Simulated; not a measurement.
I need energies of removing a hydrogen of CH₆SSiSn, SMILES S=C[SiH2][SnH3]. Use the program through its Python package. Settings (for the species named): MP2, def2-SVP basis, multiplicity 1.

Contents of `ch6ssisn.xyz`:
```text
10

S    -2.34280    0.63840   -0.88460
C    -1.09070    0.59330   -1.48490
Si    0.38200    0.79530   -0.44870
Sn    0.55820   -1.01790    1.29320
H    -0.98130    0.42370   -2.56830
H     0.38160    2.12030    0.22970
H     1.64120    0.70730   -1.27630
H     0.58030   -2.56760    0.49020
H    -0.95250   -0.91770    2.32930
H     1.90700   -0.82620    2.32340
```

Script `bde_ch6ssisn.py`:
```python
"""Cost of removing each kind of hydrogen from CH6SSiSn, fragments frozen."""

import dft as az


def total_energy(molecule, charge=0, unpaired=0):
    calc = molecule.calculation().basis(gaussian="def2-SVP").correlation("mp2")
    if charge:
        calc = calc.charge(charge)
    if unpaired:
        calc = calc.spin("collinear", total=unpaired)
    return calc.run(threads=1).report["free_energy_ev"]

def without(molecule, index):
    rest = az.Crystal.molecule()
    for i, site in enumerate(molecule.cartesian_sites):
        if i != index:
            rest = rest.atom(site.symbol, site.position_ang)
    return rest

system = az.Crystal.molecule_from_extxyz("ch6ssisn.xyz")

whole = total_energy(system, 0)
hydrogen = total_energy(az.Crystal.molecule().atom("H", (0, 0, 0)), 0, 1)
print(f"E(molecule) = {whole:.5f} eV, E(H) = {hydrogen:.5f} eV")
for index in [4, 6, 9]:
    radical = total_energy(without(system, index), 0, 1)
    print(f"H{index}: homolysis {96.485332 * (radical + hydrogen - whole):.1f} kJ/mol")
```

```console
$ python bde_ch6ssisn.py
E(molecule) = -25613.09047 eV, E(H) = -13.58606 eV
H4: homolysis 316.1 kJ/mol
H6: homolysis 361.0 kJ/mol
H9: homolysis 297.5 kJ/mol
```

Caveats:
- Total energies depend on the basis set; only differences at equal settings carry meaning.
- The geometry is a force-field or estimated start, not a minimum of this method, and the basis set is short of its limit. All parts are taken at fixed geometry, without zero-point energy.
- def2 sets replace the cores of elements past krypton by effective core potentials.
- The spin-orbit lowering of heavy atoms is left out.
- Hardware and time: 32 s on 1 thread of Arm Neoverse V1, on a shared host, peak memory 0.35 GiB.

(Lines on the test bed's own set-up are left out of the output.)
